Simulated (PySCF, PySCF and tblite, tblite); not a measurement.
# C₈H₁₄O₂: conformers and averaged spectra, part 2 of 3

PySCF and tblite. Atoms count from 0. Earlier steps stand in the parts before.

## (8) Boltzmann average: properties at PBE0/6-31G*

What the job is given:

```
{"job": {"study": "conf", "smiles": "CC(=O)OC1CCCCC1", "search": {"seed": 6559, "n_embed": 150, "ff_keep": 22, "window": 2.0, "nmax": 10, "temps": [180, 200, 250, 298.15, 350], "t_ref": 298.15, "order": 0.001, "w0": 100.0}, "level": {"nmr": {"xc": "PBE0", "basis": "6-31G*"}}, "kind": "conf"}, "charge": 0, "multiplicity": 1}
C      3.868753    -0.055081     0.370032
C      2.552009    -0.396390    -0.280342
O      2.410523    -1.180924    -1.181137
O      1.559649     0.307128     0.267280
C      0.237588     0.115139    -0.258820
C     -0.436309    -1.073752     0.424270
C     -1.868014    -1.226225    -0.079228
C     -2.661159     0.054647     0.161929
C     -1.981332     1.237195    -0.521702
C     -0.550391     1.397706    -0.017399
H      3.752857    -0.029450     1.449607
H      4.618010    -0.785754     0.082301
H      4.180216     0.932204     0.035600
H      0.325991    -0.086211    -1.334467
H     -0.434282    -0.904323     1.503622
H      0.137694    -1.978912     0.217682
H     -1.851678    -1.447987    -1.148419
H     -2.346183    -2.064682     0.430090
H     -3.677032    -0.060498    -0.220457
H     -2.726242     0.244847     1.235491
H     -2.541179     2.154105    -0.329262
H     -1.967446     1.072087    -1.601324
H     -0.551464     1.607618     1.053860
H     -0.056985     2.229371    -0.523294
```

Output:

```text
conformer  sym    E(xTB)   E(DFT)   G(298.15 K)  weight  dipole/D
    1     C1      0.000    0.000    0.000   0.6939    1.964
    2     C1      0.623    0.348    0.496   0.3005    1.997
    3     C1      0.622    2.164    2.850   0.0056    1.620

mean shielding (ppm) by class
class atoms           180 K      200 K      250 K   298.15 K      350 K
  0 C  0            174.704    174.701    174.695     174.69    174.684
  1 C  1             35.925      35.93     35.939     35.944     35.948
  2 O  2            -60.774    -60.835    -60.965     -61.07    -61.174
  3 O  3            130.639    130.896    131.393    131.736    132.013
  4 C  4             126.17    126.249    126.391    126.475    126.527
  5 C  5,9          163.819    163.846    163.902    163.943    163.979
  6 C  6,8          170.877     170.93     171.03    171.095    171.143
  7 C  7            169.379    169.368    169.349    169.337    169.328
  8 H  10,11,12       30.53     30.528     30.526     30.524     30.523
  9 H  13            27.398     27.394     27.386     27.382     27.381
 10 H  14,22          30.83     30.818     30.793     30.774     30.756
 11 H  15,23         30.435     30.447      30.47     30.486     30.499
 12 H  16,21         30.869     30.867     30.865     30.863     30.863
 13 H  17,20         30.536     30.535     30.534     30.533     30.532
 14 H  18            30.757     30.762     30.773      30.78     30.786
 15 H  19            30.989     30.979     30.959     30.946     30.936
```

Run time: 85 s. Hardware: 1 thread of Arm Neoverse V2, shared host. This counts the runs that the step sums up.

The search (ETKDG and KDG, MMFF94s, GFN2-xTB) embedded 150 structures, kept 9 distinct ones after the force field and 3 after xTB; 3 were carried on (window 2.0 kcal/mol at the search's own energies). Energies: PBE0/6-31G* with D3(BJ).

The conformers at 298 K:

```
no.  group  mirror pair  ΔE xTB  ΔE DFT    ΔG  weight (%)  μ (D)  O2–C1–O3–C4 (°)  C1–O3–C4–C5 (°)     A, B, C (GHz)
  1     C1          yes    0.00    0.00  0.00        69.4   1.96                0               86  3.11, 0.73, 0.65
  2     C1          yes    0.62    0.35  0.50        30.0   2.00                0              154  2.51, 0.83, 0.80
  3     C1           no    0.62    2.16  2.85         0.6   1.62                0              -62  2.98, 0.78, 0.74
```

Energies in kcal/mol. ΔG holds xTB vibrations and rotation, symmetry numbers and mirror pairs.

Weights (%) by temperature:

```
no.  180 K  200 K  250 K  298 K  350 K
  1   77.8   75.8   72.1   69.4   67.1
  2   22.2   24.1   27.7   30.0   31.9
  3    0.0    0.1    0.3    0.6    1.0
```

How the weights hang on the way they are made:

```
                                  scheme    1   2   3  mean μ (D)
                         DFT free energy   69  30   1        1.97
            DFT energy, symmetry counted   64  35   1        1.97
                        DFT energy alone   63  35   2        1.97
            xTB energy, symmetry counted   66  23  11        1.93
                         xTB free energy   72  20   8        1.94
                   lowest conformer only  100   0   0        1.96
                           equal weights   33  33  33        1.86
conformers found from three starts alone  100   0   0        1.96
```

Shifts against references run at the same level (¹³C TMS 196.4, ¹⁷O H2O 326.0, ¹H TMS 32.41 ppm of shielding), by class of atoms, at 298 K:

```
        atoms                                  environment  no. 1  no. 2  no. 3  average
           C1                        ester carbonyl carbon  160.5  160.3  160.8    160.4
           C4                           sp3 CH bonded to O   71.2   66.9   77.5     69.9
       C5, C9                            sp3 CH2 in a ring   32.9   31.5   30.3     32.4
           C7                            sp3 CH2 in a ring   26.9   27.4   26.7     27.1
       C6, C8                            sp3 CH2 in a ring   26.1   23.3   27.1     25.3
           C0                methyl carbon α to a carbonyl   21.7   21.8   22.6     21.7
          H13            hydrogen on an sp3 CH bonded to O   4.95   5.22   4.07     5.03
     H15, H23             hydrogen on an sp3 CH2 in a ring   2.12   1.49   1.83     1.93
H10, H11, H12  hydrogen on a methyl carbon α to a carbonyl   1.87   1.94   1.83     1.89
     H17, H20             hydrogen on an sp3 CH2 in a ring   1.87   1.91   1.89     1.88
     H14, H22             hydrogen on an sp3 CH2 in a ring   1.45   2.06   2.96     1.64
          H18             hydrogen on an sp3 CH2 in a ring   1.72   1.43   1.64     1.63
     H16, H21             hydrogen on an sp3 CH2 in a ring   1.53   1.60   1.32     1.55
          H19             hydrogen on an sp3 CH2 in a ring   1.30   1.84   1.42     1.47
           O2                        ester carbonyl oxygen  386.1  389.1  397.6    387.0
           O3                          ester alkoxy oxygen  198.3  184.8  191.0    194.2
```

Effective distances for nuclear Overhauser effects, ⟨r⁻⁶⟩^(−1/6) over all pairs of two classes (Å): H18···H19 1.77; H14···H15 1.98; H16···H17 1.98; H13···H15 2.46; H16···H18 2.48; H17···H19 2.48; H17···H18 2.59; H14···H19 2.72.

## (9) Shieldings, conformer 1: mPW1PW91/6-31G*

What the job is given:

```
{"job": {"xc": "mPW1PW91", "basis": "6-31G*", "kind": "nmr", "pop": false}, "charge": 0, "multiplicity": 1}
C      3.868753    -0.055081     0.370032
C      2.552009    -0.396390    -0.280342
O      2.410523    -1.180924    -1.181137
O      1.559649     0.307128     0.267280
C      0.237588     0.115139    -0.258820
C     -0.436309    -1.073752     0.424270
C     -1.868014    -1.226225    -0.079228
C     -2.661159     0.054647     0.161929
C     -1.981332     1.237195    -0.521702
C     -0.550391     1.397706    -0.017399
H      3.752857    -0.029450     1.449607
H      4.618010    -0.785754     0.082301
H      4.180216     0.932204     0.035600
H      0.325991    -0.086211    -1.334467
H     -0.434282    -0.904323     1.503622
H      0.137694    -1.978912     0.217682
H     -1.851678    -1.447987    -1.148419
H     -2.346183    -2.064682     0.430090
H     -3.677032    -0.060498    -0.220457
H     -2.726242     0.244847     1.235491
H     -2.541179     2.154105    -0.329262
H     -1.967446     1.072087    -1.601324
H     -0.551464     1.607618     1.053860
H     -0.056985     2.229371    -0.523294
```

Output:

```text
coarse grid: 19544 points
cycle   1  E = -463.5510709350  dE =  1.460e+00  |g| = 9.444e-01  |ddm| = 4.366e+00
cycle   2  E = -463.2521575977  dE =  2.989e-01  |g| = 1.574e+00  |ddm| = 1.947e+00
cycle   3  E = -463.7180121846  dE = -4.659e-01  |g| = 2.942e-01  |ddm| = 1.365e+00
cycle   4  E = -463.7349516240  dE = -1.694e-02  |g| = 7.806e-02  |ddm| = 2.865e-01
cycle   5  E = -463.7359209836  dE = -9.694e-04  |g| = 2.719e-02  |ddm| = 6.728e-02
cycle   6  E = -463.7360806813  dE = -1.597e-04  |g| = 5.178e-03  |ddm| = 2.400e-02
cycle   7  E = -463.7360863662  dE = -5.685e-06  |g| = 1.386e-03  |ddm| = 6.023e-03
final grid: 187288 points
cycle   8  E = -463.6496127434  dE = -5.293e-05  |g| = 1.075e-02  |ddm| = 3.675e-02
cycle   9  E = -463.6495901855  dE =  2.256e-05  |g| = 1.518e-02  |ddm| = 2.221e-02
cycle  10  E = -463.6496393404  dE = -4.915e-05  |g| = 1.800e-03  |ddm| = 1.262e-02
cycle  11  E = -463.6496399239  dE = -5.836e-07  |g| = 5.651e-04  |ddm| = 1.643e-03
cycle  12  E = -463.6496399814  dE = -5.742e-08  |g| = 1.754e-04  |ddm| = 5.686e-04
cycle  13  E = -463.6496399869  dE = -5.502e-09  |g| = 5.102e-05  |ddm| = 1.671e-04
cycle  14  E = -463.6496399874  dE = -5.343e-10  |g| = 9.217e-06  |ddm| = 5.302e-05
converged SCF energy = -463.6496399874

GIAO shielding tensors (ppm)
atom      isotropic    diamagn.    paramagn.     s11        s22        s33       span
  0 C      174.089     251.888     -77.799    152.790    168.292    201.184     48.393
  1 C       35.270     243.262    -207.991    -53.433     69.094     90.150    143.584
  2 O      -59.936     401.954    -461.890   -328.807   -165.727    314.727    643.534
  3 O      127.834     400.044    -272.210    -26.234    202.170    207.565    233.800
  4 C      124.753     243.378    -118.624     92.666    120.925    160.668     68.002
  5 C      162.875     248.180     -85.305    151.668    165.723    171.233     19.565
  6 C      169.959     243.931     -73.972    165.509    167.550    176.817     11.308
  7 C      169.073     242.822     -73.749    165.850    168.421    172.949      7.099
  8 C      169.659     243.700     -74.041    165.733    167.234    176.009     10.276
  9 C      163.326     247.112     -83.786    156.861    162.968    170.149     13.288
 10 H       30.567      29.617       0.950     26.435     30.782     34.483      8.047
 11 H       30.777      27.045       3.732     26.733     29.385     36.212      9.478
 12 H       30.402      28.396       2.006     27.012     29.468     34.726      7.713
 13 H       27.494      33.272      -5.778     24.016     27.918     30.548      6.532
 14 H       31.159      32.822      -1.663     27.682     30.410     35.385      7.703
 15 H       30.147      32.481      -2.334     25.107     30.480     34.854      9.747
 16 H       30.921      30.749       0.173     27.064     29.408     36.292      9.228
 17 H       30.634      29.770       0.864     25.532     28.819     37.551     12.020
 18 H       30.741      29.035       1.706     26.065     28.627     37.532     11.467
 19 H       31.145      29.934       1.212     27.838     28.937     36.661      8.823
 20 H       30.559      29.433       1.126     25.494     28.701     37.483     11.989
 21 H       30.940      30.428       0.512     27.398     29.065     36.356      8.957
 22 H       30.839      32.297      -1.458     27.423     29.885     35.209      7.786
 23 H       30.535      31.530      -0.995     25.828     29.589     36.188     10.360
```

Run time: 24 s. Hardware: 1 thread of Arm Neoverse V2, shared host; peak memory 0.91 GiB.

This run: HOMO -7.51 eV, LUMO 0.86 eV; dipole 1.97 D.

## (10) Single-point energy, conformer 1: B3LYP/6-31G*

The job, as its differences from that of step 9:

```diff
@@ -1,2 +1,2 @@
-{"job": {"xc": "mPW1PW91", "basis": "6-31G*", "kind": "nmr", "pop": false}, "charge": 0, "multiplicity": 1}
+{"job": {"xc": "B3LYP", "basis": "6-31G*", "kind": "sp"}, "charge": 0, "multiplicity": 1}
 C      3.868753    -0.055081     0.370032
```

Output:

```text
coarse grid: 19544 points
cycle   1  E = -463.6178829860  dE =  1.404e+00  |g| = 1.018e+00  |ddm| = 4.408e+00
cycle   2  E = -463.2110202934  dE =  4.069e-01  |g| = 1.771e+00  |ddm| = 2.269e+00
cycle   3  E = -463.8069919680  dE = -5.960e-01  |g| = 3.590e-01  |ddm| = 1.622e+00
cycle   4  E = -463.8324242613  dE = -2.543e-02  |g| = 9.311e-02  |ddm| = 3.521e-01
cycle   5  E = -463.8337537996  dE = -1.330e-03  |g| = 3.528e-02  |ddm| = 8.300e-02
cycle   6  E = -463.8340201630  dE = -2.664e-04  |g| = 6.903e-03  |ddm| = 3.144e-02
cycle   7  E = -463.8340302737  dE = -1.011e-05  |g| = 1.824e-03  |ddm| = 8.116e-03
cycle   8  E = -463.8340310001  dE = -7.264e-07  |g| = 4.077e-04  |ddm| = 2.215e-03
final grid: 187288 points
cycle   9  E = -463.7524795510  dE = -5.244e-05  |g| = 7.847e-03  |ddm| = 3.552e-02
cycle  10  E = -463.7524699698  dE =  9.581e-06  |g| = 1.026e-02  |ddm| = 1.709e-02
cycle  11  E = -463.7524952560  dE = -2.529e-05  |g| = 1.392e-03  |ddm| = 9.581e-03
cycle  12  E = -463.7524955878  dE = -3.318e-07  |g| = 4.407e-04  |ddm| = 1.343e-03
cycle  13  E = -463.7524956193  dE = -3.153e-08  |g| = 1.800e-04  |ddm| = 4.604e-04
cycle  14  E = -463.7524956251  dE = -5.776e-09  |g| = 5.717e-05  |ddm| = 1.715e-04
cycle  15  E = -463.7524956257  dE = -5.946e-10  |g| = 1.247e-05  |ddm| = 5.070e-05
converged SCF energy = -463.7524956257
```

Wall time 13 s (1 thread of Arm Neoverse V2, shared host); peak memory 0.75 GiB.

Key values: HOMO -7.14 eV, LUMO 0.66 eV; dipole 1.95 D.

## (11) Shieldings, conformer 2: mPW1PW91/6-31G*

What the job is given:

```
{"job": {"xc": "mPW1PW91", "basis": "6-31G*", "kind": "nmr", "pop": false}, "charge": 0, "multiplicity": 1}
C      3.347368    -0.154389     0.769947
C      2.341702    -0.300831    -0.344869
O      2.608000    -0.296398    -1.518180
O      1.113342    -0.455324     0.147294
C      0.039372    -0.628574    -0.790110
C     -1.069039    -1.409107    -0.088626
C     -1.684143    -0.588669     1.041958
C     -2.211101     0.741681     0.513966
C     -1.079090     1.530451    -0.136477
C     -0.462543     0.730834    -1.280250
H      3.491002    -1.123247     1.243534
H      4.293005     0.192336     0.365352
H      2.974125     0.539595     1.517565
H      0.431515    -1.198636    -1.643320
H     -0.658327    -2.340151     0.305722
H     -1.832442    -1.657135    -0.828180
H     -2.491843    -1.156602     1.507681
H     -0.920250    -0.400510     1.798034
H     -2.997020     0.557417    -0.222517
H     -2.645606     1.320035     1.331637
H     -0.310957     1.740165     0.610774
H     -1.451122     2.484106    -0.515727
H      0.371463     1.278115    -1.723508
H     -1.207186     0.558616    -2.059500
```

Output:

```text
coarse grid: 19544 points
cycle   1  E = -463.5481952966  dE =  1.466e+00  |g| = 9.476e-01  |ddm| = 4.367e+00
cycle   2  E = -463.2511213283  dE =  2.971e-01  |g| = 1.572e+00  |ddm| = 1.964e+00
cycle   3  E = -463.7180742058  dE = -4.670e-01  |g| = 2.852e-01  |ddm| = 1.363e+00
cycle   4  E = -463.7338554906  dE = -1.578e-02  |g| = 8.220e-02  |ddm| = 2.832e-01
cycle   5  E = -463.7349775730  dE = -1.122e-03  |g| = 2.626e-02  |ddm| = 7.119e-02
cycle   6  E = -463.7351255628  dE = -1.480e-04  |g| = 5.168e-03  |ddm| = 2.295e-02
cycle   7  E = -463.7351311504  dE = -5.588e-06  |g| = 1.297e-03  |ddm| = 5.504e-03
final grid: 187288 points
cycle   8  E = -463.6484382229  dE = -7.017e-05  |g| = 1.057e-02  |ddm| = 4.640e-02
cycle   9  E = -463.6484170387  dE =  2.118e-05  |g| = 1.483e-02  |ddm| = 2.191e-02
cycle  10  E = -463.6484637383  dE = -4.670e-05  |g| = 2.242e-03  |ddm| = 1.254e-02
cycle  11  E = -463.6484646545  dE = -9.161e-07  |g| = 6.383e-04  |ddm| = 2.035e-03
cycle  12  E = -463.6484647283  dE = -7.389e-08  |g| = 1.644e-04  |ddm| = 6.020e-04
cycle  13  E = -463.6484647330  dE = -4.643e-09  |g| = 5.907e-05  |ddm| = 1.689e-04
cycle  14  E = -463.6484647337  dE = -7.103e-10  |g| = 9.358e-06  |ddm| = 5.952e-05
converged SCF energy = -463.6484647337

GIAO shielding tensors (ppm)
atom      isotropic    diamagn.    paramagn.     s11        s22        s33       span
  0 C      173.979     252.225     -78.246    152.568    168.330    201.037     48.469
  1 C       35.540     243.687    -208.147    -53.895     70.347     90.167    144.061
  2 O      -62.932     399.931    -462.863   -335.611   -169.500    316.316    651.927
  3 O      141.069     400.509    -259.440    -26.193    219.652    229.749    255.942
  4 C      128.942     239.758    -110.817     96.937    125.719    164.168     67.231
  5 C      164.132     245.567     -81.435    156.362    164.819    171.214     14.852
  6 C      172.455     244.254     -71.798    166.086    172.106    179.174     13.088
  7 C      168.542     243.042     -74.501    165.569    167.732    172.324      6.754
  8 C      172.746     244.721     -71.975    165.420    172.331    180.486     15.066
  9 C      164.835     246.389     -81.554    154.109    167.011    173.385     19.276
 10 H       30.344      28.633       1.710     26.950     29.380     34.701      7.751
 11 H       30.727      27.558       3.169     26.694     29.216     36.271      9.577
 12 H       30.463      30.434       0.028     26.184     31.178     34.026      7.842
 13 H       27.234      31.414      -4.180     23.763     27.650     30.288      6.524
 14 H       30.558      30.584      -0.026     26.451     28.835     36.388      9.937
 15 H       30.878      31.234      -0.357     27.446     28.745     36.442      8.996
 16 H       30.827      29.936       0.891     25.945     28.771     37.766     11.820
 17 H       30.454      30.853      -0.400     26.942     29.328     35.091      8.150
 18 H       31.028      30.414       0.614     27.429     29.041     36.615      9.186
 19 H       30.625      29.398       1.228     26.078     28.480     37.319     11.241
 20 H       30.651      31.347      -0.696     26.979     29.909     35.066      8.087
 21 H       30.883      30.348       0.535     25.882     28.933     37.832     11.950
 22 H       30.238      31.645      -1.407     25.522     29.977     35.215      9.692
 23 H       31.059      31.777      -0.718     27.633     28.908     36.637      9.004
```

Wall time 25 s (1 thread of Arm Neoverse V2, shared host); peak memory 0.92 GiB.

This run: HOMO -7.57 eV, LUMO 0.81 eV; dipole 2.01 D.

## (12) Single-point energy, conformer 2: B3LYP/6-31G*

The job, as its differences from that of step 11:

```diff
@@ -1,2 +1,2 @@
-{"job": {"xc": "mPW1PW91", "basis": "6-31G*", "kind": "nmr", "pop": false}, "charge": 0, "multiplicity": 1}
+{"job": {"xc": "B3LYP", "basis": "6-31G*", "kind": "sp"}, "charge": 0, "multiplicity": 1}
 C      3.347368    -0.154389     0.769947
```

Output:

```text
coarse grid: 19544 points
cycle   1  E = -463.6148665749  dE =  1.409e+00  |g| = 1.021e+00  |ddm| = 4.408e+00
cycle   2  E = -463.2081012374  dE =  4.068e-01  |g| = 1.772e+00  |ddm| = 2.289e+00
cycle   3  E = -463.8078566088  dE = -5.998e-01  |g| = 3.464e-01  |ddm| = 1.621e+00
cycle   4  E = -463.8312960110  dE = -2.344e-02  |g| = 9.837e-02  |ddm| = 3.462e-01
cycle   5  E = -463.8328575662  dE = -1.562e-03  |g| = 3.416e-02  |ddm| = 8.827e-02
cycle   6  E = -463.8331054905  dE = -2.479e-04  |g| = 6.925e-03  |ddm| = 3.020e-02
cycle   7  E = -463.8331155268  dE = -1.004e-05  |g| = 1.709e-03  |ddm| = 7.405e-03
cycle   8  E = -463.8331161471  dE = -6.203e-07  |g| = 4.348e-04  |ddm| = 2.075e-03
final grid: 187288 points
cycle   9  E = -463.7511185140  dE = -6.612e-05  |g| = 7.790e-03  |ddm| = 4.472e-02
cycle  10  E = -463.7511100332  dE =  8.481e-06  |g| = 9.962e-03  |ddm| = 1.712e-02
cycle  11  E = -463.7511338666  dE = -2.383e-05  |g| = 1.789e-03  |ddm| = 9.642e-03
cycle  12  E = -463.7511344090  dE = -5.424e-07  |g| = 6.410e-04  |ddm| = 1.790e-03
cycle  13  E = -463.7511344839  dE = -7.492e-08  |g| = 1.471e-04  |ddm| = 5.807e-04
cycle  14  E = -463.7511344876  dE = -3.636e-09  |g| = 5.675e-05  |ddm| = 1.495e-04
cycle  15  E = -463.7511344882  dE = -5.834e-10  |g| = 1.250e-05  |ddm| = 4.994e-05
converged SCF energy = -463.7511344882
```

Wall time 13 s (1 thread of Arm Neoverse V2, shared host); peak memory 0.75 GiB.

Key values: HOMO -7.20 eV, LUMO 0.59 eV; dipole 1.97 D.

[end of part 2 of 3]
